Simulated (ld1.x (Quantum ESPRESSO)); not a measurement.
**V: generating and testing a TM potential**

Task: generate the file, and judge it by its errors in other configurations, its logarithmic derivatives, its ghosts and its cutoff.

Program: ld1.x (Quantum ESPRESSO) 7.5. Reference atom: LDA (PW92), scalar-relativistic, spherical and spin-unpolarised. All values are calculated.

## (1) Starting point

Typed settings, in words:

| Item | Value |
| --- | --- |
| element | vanadium (V, Z = 23) |
| type | norm-conserving Troullier–Martins (Kleinman–Bylander form) |
| frozen core | [Ne] |
| valence charge | 13 |
| reference configuration | 3s2 3p6 3d4 4s1 4p0 |
| partial waves | 3p (bound): rc 0.90 bohr; 3d (bound): rc 1.25 bohr; 3s (bound): rc 0.95 bohr |
| occupied shells without a wave | 4s |
| local potential | the s channel |
| core correction | Bessel-smoothed model core, default radius (core density twice the valence density) |

The outer shells as boxes (Hund's rule for the drawing; the calculation is spin-unpolarised):

```
[Ne] core
3s [↑↓]
3p [↑↓][↑↓][↑↓]
3d [↑ ][↑ ][↑ ][↑ ][  ]
4s [↑ ]
4p [  ][  ][  ]
```

An earlier all-electron run gives the scale for the radii.

All-electron outer shells of the reference configuration (LDA (PW92), scalar-relativistic, ld1.x):

| shell | level (eV) | outermost node (bohr) | outermost maximum (bohr) |
| --- | --- | --- | --- |
| 2s | -596.90 | 0.09 | 0.26 |
| 2p | -498.71 | – | 0.21 |
| 3s | -66.17 | 0.38 | 0.82 |
| 3p | -40.44 | 0.35 | 0.85 |
| 4s | -4.04 | 1.19 | 2.86 |
| 3d | -2.62 | – | 0.92 |
| 4p | -1.14 | 1.33 | 4.01 |

## (2) Generating the potential

V.in

```
 &input
   title='V', zed=23., rel=1, dft='PW', iswitch=3,
   config='[Ar] 3d4 4s1 4p0',
   nld=3, rlderiv=1.35, eminld=-7.0, emaxld=5.0, deld=0.02
 /
 &inputp
   pseudotype=2, tm=.true., lloc=0,
   nlcc=.true., new_core_ps=.true.,
   file_pseudopw='V.UPF', file_wfcaegen='ae.wfc', file_wfcncgen='nc.wfc', file_beta='beta', file_chi='chi'
 /
3
3P  2  1   6.00   0.00  0.90  0.90  0.0
3D  3  2   4.00   0.00  1.25  1.25  0.0
3S  1  0   2.00   0.00  0.95  0.95  0.0
 &test
   configts(1)='3s2 3p6 3d4 4s1 4p0'
 /
```

Started as:

```console
ld1.x < V.in > V.out
```

The output, V.out (without the banner and most projector matrices):

```text
     Program LD1 v.7.5
     --------------------------- All-electron run ----------------------------

     V
     scalar relativistic calculation

     atomic number is 23.00
     dft =PW   lsd =0 sic =0 latt =0  beta=0.20 tr2=1.0E-14
     Exchange-correlation= PW
                           (   1   4   0   0   0   0   0)
     mesh =1181 r(mesh) = 100.93793 a.u. xmin = -7.00 dx = 0.01250
     1 Ry =  13.60569312 eV, c = 137.03599908

     n l     nl                  e(Ry)          e(Ha)          e(eV)
     1 0     1S 1( 2.00)      -393.0381      -196.5191     -5347.5562
     2 0     2S 1( 2.00)       -43.8716       -21.9358      -596.9038
     2 1     2P 1( 6.00)       -36.6544       -18.3272      -498.7081
     3 0     3S 1( 2.00)        -4.8634        -2.4317       -66.1695
     3 1     3P 1( 6.00)        -2.9722        -1.4861       -40.4389
     3 2     3D 1( 4.00)        -0.1929        -0.0965        -2.6246
     4 0     4S 1( 1.00)        -0.2970        -0.1485        -4.0406
     4 1     4P 1( 0.00)        -0.0835        -0.0418        -1.1361

     final scf error:  3.2E-15 reached in  30 iterations

     Etot =   -1894.083264 Ry,    -947.041632 Ha,  -25770.315643 eV

     Ekin =    1910.572894 Ry,     955.286447 Ha,   25994.668481 eV
     Encl =   -4517.794258 Ry,   -2258.897129 Ha,  -61467.722263 eV
     Eh   =     799.689041 Ry,     399.844520 Ha,   10880.323682 eV
     Exc  =     -86.550941 Ry,     -43.275471 Ha,   -1177.585544 eV

     normalization and overlap integrals

     s(1S/1S) =  1.000000  <r> =   0.0666  <r2> =    0.0060  r(max) =   0.0435
     s(2S/2S) =  1.000000  <r> =   0.3091  <r2> =    0.1129  r(max) =   0.2565
     s(2P/2P) =  1.000000  <r> =   0.2744  <r2> =    0.0928  r(max) =   0.2074
     s(3S/3S) =  1.000000  <r> =   0.9557  <r2> =    1.0566  r(max) =   0.8204
     s(3P/3P) =  1.000000  <r> =   1.0286  <r2> =    1.2529  r(max) =   0.8517
     s(3D/3D) =  1.000000  <r> =   1.6860  <r2> =    4.1123  r(max) =   0.9181
     s(4S/4S) =  1.000000  <r> =   3.5362  <r2> =   14.5415  r(max) =   2.8634
     s(4P/4P) =  1.000000  <r> =   5.1471  <r2> =   31.5527  r(max) =   4.0129

     ------------------------ End of All-electron run ------------------------

     --------------------- Generating NC pseudopotential ---------------------

      Generating local pot.: lloc=0, matching radius rcloc =   0.9500

      Computing core charge for nlcc:

       r > 0.48 : true rho core
      Core charge pseudized with two Bessel functions
      Integrated core pseudo-charge :   7.54

      Wfc   3P  rcut= 0.895  Using Troullier-Martins method

      Wfc   3D  rcut= 1.239  Using Troullier-Martins method

     ------------------- End of pseudopotential generation -------------------

     [... the all-electron block is printed once more ...]


     Computing logarithmic derivative in   1.34417
     Computing logarithmic derivative in   1.34417
     Computing the partial wave expansion
       no projector for channel:   0
     R is outside the sphere for l=    1 j= 0.00
     R is outside the sphere for l=    2 j= 0.00

     ---------------------- Testing the pseudopotential ----------------------

     V
     scalar relativistic calculation

     atomic number is 23.00   valence charge is 13.00
     dft =PW   lsd =0 sic =0 latt =0  beta=0.20 tr2=1.0E-14
     mesh =1181 r(mesh) = 100.93793 xmin = -7.00 dx = 0.01250

     n l     nl             e AE (Ry)        e PS (Ry)    De AE-PS (Ry)
     1 0     3S   1( 2.00)       -4.86337       -4.86347        0.00010
     2 1     3P   1( 6.00)       -2.97220       -2.97226        0.00006
     3 2     3D   1( 4.00)       -0.19290       -0.19289       -0.00001
     2 0     4S   1( 1.00)       -0.29698       -0.29934        0.00236
     3 1     4P   1( 0.00)       -0.08350       -0.08375        0.00025

     eps = 1.1E-15  iter = 12

     Etot =   -1894.083264 Ry,    -947.041632 Ha,  -25770.315643 eV
     Etotps =  -169.259759 Ry,     -84.629880 Ha,   -2302.896343 eV

     Ekin =      66.700229 Ry,      33.350115 Ha,     907.502853 eV
     Encl =    -290.893147 Ry,    -145.446573 Ha,   -3957.802885 eV
     Ehrt =     118.823589 Ry,      59.411795 Ha,    1616.677294 eV
     Ecxc =     -45.140680 Ry,     -22.570340 Ha,    -614.170245 eV
     (Ecc =     -26.319958 Ry,     -13.159979 Ha,    -358.101269 eV)
     Epseu=     -18.749751 Ry,      -9.374876 Ha,    -255.103360 eV

     ---------------------- End of pseudopotential test ----------------------
```

Run time: 5.3 s. Hardware: 1 thread, shared host. This counts the later configuration tests of the new file too.

Partial waves on a coarse radial grid (AE all-electron, PS pseudo):

| r (bohr) | 3p AE | 3p PS | 3d AE | 3d PS |
| --- | --- | --- | --- | --- |
| 0.062 | -0.2577 | 0.0136 | 0.0112 | 0.0024 |
| 0.125 | -0.5074 | 0.0546 | 0.0606 | 0.0187 |
| 0.188 | -0.5326 | 0.1213 | 0.1417 | 0.0599 |
| 0.250 | -0.3869 | 0.2092 | 0.2368 | 0.1289 |
| 0.312 | -0.1523 | 0.3152 | 0.3345 | 0.2237 |
| 0.375 | 0.1136 | 0.4362 | 0.4280 | 0.3370 |
| 0.438 | 0.3665 | 0.5640 | 0.5108 | 0.4542 |
| 0.500 | 0.5817 | 0.6888 | 0.5796 | 0.5602 |
| 0.562 | 0.7548 | 0.8045 | 0.6354 | 0.6472 |
| 0.625 | 0.8864 | 0.9049 | 0.6794 | 0.7112 |
| 0.688 | 0.9768 | 0.9818 | 0.7117 | 0.7510 |
| 0.750 | 1.0305 | 1.0313 | 0.7334 | 0.7702 |
| 0.812 | 1.0552 | 1.0553 | 0.7468 | 0.7754 |
| 0.875 | 1.0566 | 1.0566 | 0.7532 | 0.7718 |
| 0.938 | 1.0394 | 1.0394 | 0.7538 | 0.7637 |
| 1.000 | 1.0091 | 1.0091 | 0.7498 | 0.7540 |
| 1.062 | 0.9692 | 0.9692 | 0.7422 | 0.7435 |
| 1.125 | 0.9221 | 0.9221 | 0.7318 | 0.7320 |
| 1.188 | 0.8708 | 0.8708 | 0.7192 | 0.7192 |
| 1.250 | 0.8183 | 0.8183 | 0.7052 | 0.7052 |
| 1.312 | 0.7651 | 0.7651 | 0.6902 | 0.6902 |
| 1.375 | 0.7116 | 0.7116 | 0.6741 | 0.6741 |
| 1.438 | 0.6593 | 0.6593 | 0.6575 | 0.6575 |
| 1.500 | 0.6098 | 0.6098 | 0.6408 | 0.6408 |
| 1.562 | 0.5626 | 0.5626 | 0.6241 | 0.6241 |
| 1.625 | 0.5170 | 0.5170 | 0.6071 | 0.6071 |

(Continued in part 2 of 2.)
